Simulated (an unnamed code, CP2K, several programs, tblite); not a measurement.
Energy against volume for NaSnBr₃ built on the cubic perovskite prototype, at fixed shape and fractional coordinates, computed by several methods (PBE and r2SCAN, where shown, with plane waves in the unnamed code); the cell shown is that of r2SCAN. It is cubic, Pm-3m (No. 221); conventional cell a = 5.798 Å, 38.98 Å³ an atom. Around Na lie 12 Br at 4.10 Å; around Sn lie 6 Br at 2.90 Å; around Br lie 2 Sn at 2.90 Å and 4 Na at 4.10 Å. The cell comes from a prototype generator: it can be a known phase or a hypothetical one. Spin polarisation is off. Energies count from each curve's lowest point; fits are third-order Birch-Murnaghan.

Space group Pm-3m (No. 221). a = 5.798 Å, b = 5.798 Å, c = 5.798 Å, α = 90.00°, β = 90.00°, γ = 90.00°
```json
{"atom": "Na", "site": "1a", "symmetry": "m-3m", "x": "0.0000", "y": "0.0000", "z": "0.0000"}
{"atom": "Sn", "site": "1b", "symmetry": "m-3m", "x": "0.5000", "y": "0.5000", "z": "0.5000"}
{"atom": "Br", "site": "3c", "symmetry": "4/mm.m", "x": "0.5000", "y": "0.5000", "z": "0.0000"}
```

Q: PBE/DZVP (CP2K), on the shape of the cell shown, gives

| V (Å³/atom) | E (meV/atom) |
| --- | --- |
| 34.306 | 71.61 |
| 36.645 | 23.79 |
| 38.984 | 2.14 |
| 41.324 | 0.00 |
| 43.663 | 12.14 |

What equilibrium volume and bulk modulus follow?

A: V₀ = 40.44 Å³ an atom and B₀ = 19 GPa.

Q: r2SCAN, on the shape of its own relaxed cell, gives
```tsv
V (Å³/atom)	E (meV/atom)
36.645	10.61
37.815	2.53
38.984	0.00
40.154	2.17
41.324	8.33
```
What equilibrium volume and bulk modulus follow?

A: V₀ = 39.00 Å³ an atom and B₀ = 21 GPa.

PBE, on the shape of its own relaxed cell:
```tsv
V (Å³/atom)	E (meV/atom)
37.498	10.39
38.694	2.58
39.891	0.00
41.088	1.84
42.284	7.43
```
V₀ = 39.96 Å³ an atom and B₀ = 20 GPa.

Q: PBE/SZV (CP2K), on the shape of the cell shown, gives
```csv
V (Å³/atom),E (meV/atom)
34.306,135.75
36.645,59.13
38.984,16.79
41.324,0.00
43.663,2.10
```
This method gives a far smaller gap than DFT in a full basis, or none.
What equilibrium volume and bulk modulus follow?

A: V₀ = 42.17 Å³ an atom and B₀ = 21 GPa.

GFN2-xTB (tblite), on the shape of the cell shown, as a cluster of 40 atoms at the zone centre:
```tsv
V (Å³/atom)	E (meV/atom)
34.306	148.20
36.645	44.01
38.984	7.99
41.324	0.00
43.663	9.96
```
The points scatter about the fit by more than 0.3 meV an atom, so no fit is quoted.

Spin-orbit coupling is left out, which matters wherever the heavy atoms make up the band edges.

Wall-clock times, where recorded: PBE single point in the unnamed code (5 runs, 5 atoms), 2.5 to 3.4 s each on 2 threads; r2SCAN single point in the unnamed code (5 runs, 5 atoms), 7.9 to 11 s each on 2 threads. They ran on Arm Neoverse V1. Each time covers all that its run computed. The hosts were shared with other jobs. The unnamed code was a development build.
